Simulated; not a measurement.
# MnSnTe3: a trial structure relaxed, part 2 of 2

Aim: relax MnSnTe3 from this start, cubic perovskite type (Pm-3m, No. 221), and see where it ends.

DFT PBE, scalar-relativistic, plane waves, PAW. The steps go on from the part before.

## 4. Full relaxation

input.yaml reads:

```yaml
crystal:
  lattice:
    - [5.6892844024, 0.0, 0.0]
    - [0.0, 5.6892844024, 0.0]
    - [0.0, 0.0, 5.6892844024]
  atoms:
    - { symbol: Mn, position: [0.0, 0.0, 0.0], spin: 5.59 }
    - { symbol: Sn, position: [0.5, 0.5, 0.5] }
    - { symbol: Te, position: [0.0, 0.5, 0.5] }
    - { symbol: Te, position: [0.5, 0.0, 0.5] }
    - { symbol: Te, position: [0.5, 0.5, 0.0] }
basis:
  ecutwfc: 420
kpoints:
  mp_grid: { grid: [8, 8, 8] }
hamiltonian:
  xc: pbe
scf:
  occupations: { method: gaussian, width: 0.1 }
output:
  forces: true
  stress: true
  eigenvalues: true
  populations: true
magnetization:
  spin_polarized: true
relax:
  adjacent_minimum: "off"
  f_tol: 0.01
  max_steps: 80
  cell: { stress_tol: 0.05 }
```

Run with:

```bash
$ dft run input.yaml --threads 1 --pin off --max-ram 2560MiB --backend cpu --events-out ev --progress --plain --runs-dir out
```

Output, shortened:

```text
Warning: where an SCF of this run starts from atoms to list the orders of its open shells, Mn (site 0, from 0) starts with 5.00 μB on its 3d shell, in the place of the 5.59 μB that the deck gives it: its open shells can hold no more by Hund's first rule. To start from spheres of the given [...]
Warning: RAYON_NUM_THREADS=1 ignored (pool sized by the plan → 1); use --threads N
[...]
Pseudopotentials: kind: paw
Pseudopotential: Mn, paw, valence charge 15, recommended cutoff 420 eV (normal), Mn.paw
Pseudopotential: Sn, paw, valence charge 14, recommended cutoff 420 eV (normal), Sn.paw
Pseudopotential: Te, paw, valence charge 16, recommended cutoff 420 eV (normal), Te.paw
Functional definition: PBE
[...]
Crystal: 5 atoms, lattice volume = 184.151 Å³
Basis set: ecut = 420 eV, 3695 PW (Γ), exchange–correlation on 80×80×80 points (8 copies of the dense FFT grid, shifted against one another)
Bands: 50, of which v1, the nominal top of the filled ones, is band 39 counted from 1 (38 counted from 0)
Symmetry: 48 space group operations
[...]
--- Band table (eV; the first three rows and the last of 70) ---
[...]
--- Relaxed structure (2 steps of the walk, 2 accepted, 1 SCFs on fresh bases) ---
  F+E_penalty+E_count = -30859.26842275 eV   max|allowed force component| = 4.754e-29 eV/Å   (the final SCF, on the basis selected at the relaxed cell)
  cell:  # Å, volume = 184.6596 Å³
    - [5.694522021027514, 3.209883240645393e-35, 0.0]
    - [3.209883240645393e-35, 5.694522021027514, 0.0]
    - [0.0, 0.0, 5.694522021027514]
  atoms:
    - { symbol: Mn, position: [3.3168675197956302e-37, -4.407797368499175e-39, 1.9835088158246293e-38] }
    - { symbol: Sn, position: [0.49999999999999994, 0.49999999999999994, 0.49999999999999994] }
    - { symbol: Te, position: [-1.972489322403387e-37, 0.49999999999999994, 0.49999999999999994] }
    - { symbol: Te, position: [0.49999999999999994, 5.068966973774e-38, 0.49999999999999994] }
    - { symbol: Te, position: [0.49999999999999994, 0.49999999999999994, -2.203898684249588e-39] }
--- Löwdin populations: 5 sites ---
  site symbol       q [e]    m [muB]
     0     Mn     14.1864     5.2133
     1     Sn     13.7707     0.0075
     2     Te     16.2429    -0.0355
     3     Te     16.2429    -0.0355
     4     Te     16.2429    -0.0355
  spilling = 0.004079 (of n_electrons = 77.000000)
```

Wall time 2.1 min (1 thread of Arm Neoverse V2, shared host); peak memory 0.77 GiB.

Relaxation path:

| step | E - E(step 1) (eV/cell) | largest force component (eV/Å) | pressure (GPa) | volume (Å³) |
| --- | --- | --- | --- | --- |
| 1 | 0.0000 | 0.0000 | 0.11 | 184.15 |
| 2 | -0.0001 | 0.0000 | 0.02 | 184.66 |
| 3 | -0.0002 | 0.0000 | 0.02 | 184.66 |

Step 1 is the start. Step 3 repeats the geometry before it on a plane-wave basis chosen anew for that cell, so its energy need not be comparable with the rows above.

|  | before | after | change |
| --- | --- | --- | --- |
| a (Å) | 5.689 | 5.695 | +0.1 % |
| b (Å) | 5.689 | 5.695 | +0.1 % |
| c (Å) | 5.689 | 5.695 | +0.1 % |
| volume (Å³/atom) | 36.83 | 36.93 | +0.3 % |
| shortest distance (Å) | 2.845 | 2.847 | +0.1 % |
| space group (0.01 Å) | Pm-3m | Pm-3m | same |

Forces and stress were held to the start's 48 operations: a distortion of lower symmetry was not tested.

Per atom:

| atom | moment in the atom's sphere (μB) | Löwdin electrons |
| --- | --- | --- |
| Mn1 | 5.12 | 14.19 |
| Sn2 | 0.00 | 13.77 |
| Te3 | -0.02 | 16.24 |
| Te4 | -0.02 | 16.24 |
| Te5 | -0.02 | 16.24 |

The Löwdin counts miss 0.31 of the 77 electrons, which the atomic orbitals do not span, so they are no charges.

## 5. Results

What follows sums up all 2 parts. Changes of volume or cell count from the first structure of part 1.

Formation energies count from the elements, computed with the same settings in runs not shown here.

| quantity | value |
| --- | --- |
| cell | a = 5.695 Å, b = 5.695 Å, c = 5.695 Å, α = 90.00°, β = 90.00°, γ = 90.00° |
| space group | Pm-3m (No. 221) |
| volume | 36.93 Å³/atom |
| gap on the mesh | none (metal) |
| formation energy from the elements | +0.738 eV/atom |
| largest moment | 5.12 μB |

In words: The space group stayed Pm-3m, and from the first guess the volume went from 26.05 to 36.93 Å³/atom. The formation energy of +0.74 eV/atom is positive, so the elements lie lower than this structure; another structure of the compound can lie lower. The runs treat Te without spin-orbit coupling.
